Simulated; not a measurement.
Debugging an atomisation energy of C2H6BCl, SMILES CBCCl (Python API).

Contents of `c2h6bcl.xyz`:
```text
10

C    -1.25070    0.20780   -0.45360
B    -0.13370   -0.63720    0.14280
C     1.24340    0.01370    0.49200
Cl    2.15320    0.60540   -0.97510
H    -0.98030    0.66310   -1.46080
H    -1.53700    1.09890    0.22980
H    -2.17660   -0.37120   -0.60740
H    -0.28740   -1.75840    0.37330
H     1.92310   -0.73440    1.03240
H     1.12900    0.86120    1.22950
```

The script, `tae_c2h6bcl.py`:
```python
# -*- coding: utf-8 -*-
"""Atomisation energy of C2H6BCl at the given geometry."""

from collections import Counter

import dft


def total_energy(molecule, charge=0, unpaired=0):
    calc = molecule.calculation().functional("r2scan0")
    if charge:
        calc = calc.charge(charge)
    if unpaired:
        calc = calc.spin("collinear", total=unpaired)
    return calc.run(threads=1, backend="cpu").report["free_energy_ev"]

molecule = dft.Crystal.molecule_from_extxyz("c2h6bcl.xyz")

# unpaired electrons of the ground-state atoms
unpaired = {"C": 2, "B": 1, "Cl": 1, "H": 1}
counts = Counter(site.symbol for site in molecule.cartesian_sites)
atom_energy = {s: total_energy(dft.Crystal.molecule().atom(s, (0, 0, 0)), 0, unpaired[s]) for s in counts}
whole = total_energy(molecule, 0, 0)
for s, e in atom_energy.items():
    print(f"{s:2s} x{counts[s]}  {e:14.5f} eV")
print(f"C2H6BCl: {whole:.5f} eV")
split = sum(counts[s] * e for s, e in atom_energy.items()) - whole
print(f"atomisation energy (no zero-point term): {split:.3f} eV, {split / sum(counts.values()):.3f} eV an atom")
```

Running `python tae_c2h6bcl.py` prints:
```text
Traceback (most recent call last):
  File "tae_c2h6bcl.py", line 22, in <module>
    atom_energy = {s: total_energy(dft.Crystal.molecule().atom(s, (0, 0, 0)), 0, unpaired[s]) for s in counts}
                      ~~~~~~~~~~~~^^^^^^^^^^^^^^^^^^^^^^^^^^^^^^^^^^^^^^^^^^^^^^^^^^^^^^^^^^^^^^
  File "tae_c2h6bcl.py", line 15, in total_energy
    return calc.run(threads=1, backend="cpu").report["free_energy_ev"]
           ~~~~~~~~^^^^^^^^^^^^^^^^^^^^^^^^^^
  ...
dft.RefusalError: crystal.periodic: [false, false, false] — plane waves serve no molecule in free space; run it in a periodic box (the manual's SCF settings, § Molecules in a box). Leave crystal.periodic out and type crystal.lattice, kpoints, scf.occupations.method, an open shell's moments and, for an ion, output.charged_corrections. Or set basis.gaussian
```
(Library frames cut from the traceback.)

What is wrong, and how is it mended?

The fault: no basis is stated. The correction:

Script `tae_c2h6bcl.py`:
```python
# -*- coding: utf-8 -*-
"""Atomisation energy of C2H6BCl at the given geometry."""

from collections import Counter

import dft


def total_energy(molecule, charge=0, unpaired=0):
    calc = molecule.calculation().basis(gaussian="def2-SVPD").functional("r2scan0")
    if charge:
        calc = calc.charge(charge)
    if unpaired:
        calc = calc.spin("collinear", total=unpaired)
    return calc.run(threads=1, backend="cpu").report["free_energy_ev"]

molecule = dft.Crystal.molecule_from_extxyz("c2h6bcl.xyz")

# unpaired electrons of the ground-state atoms
unpaired = {"C": 2, "B": 1, "Cl": 1, "H": 1}
counts = Counter(site.symbol for site in molecule.cartesian_sites)
atom_energy = {s: total_energy(dft.Crystal.molecule().atom(s, (0, 0, 0)), 0, unpaired[s]) for s in counts}
whole = total_energy(molecule, 0, 0)
for s, e in atom_energy.items():
    print(f"{s:2s} x{counts[s]}  {e:14.5f} eV")
print(f"C2H6BCl: {whole:.5f} eV")
split = sum(counts[s] * e for s, e in atom_energy.items()) - whole
print(f"atomisation energy (no zero-point term): {split:.3f} eV, {split / sum(counts.values()):.3f} eV an atom")
```

After the fix:

Output of `python tae_c2h6bcl.py`:
```text
C  x2     -1028.29590 eV
B  x1      -669.65790 eV
Cl x1    -12516.33324 eV
H  x6       -13.58464 eV
C2H6BCl: -15361.70144 eV
atomisation energy (no zero-point term): 37.611 eV, 3.761 eV an atom
```

Total energies depend on the basis set; only differences at equal settings carry meaning. The geometry is a force-field or estimated start, not a minimum of this method, and the basis set is short of its limit. All parts are taken at fixed geometry, without zero-point energy. Run time: 9.9 s on 1 thread of Arm Neoverse V1, with other jobs on the host, peak memory 0.29 GiB.

(A comment or docstring line of the script was reworded after the run, the code is as it ran; lines on the test bed's own set-up are left out of the output.)
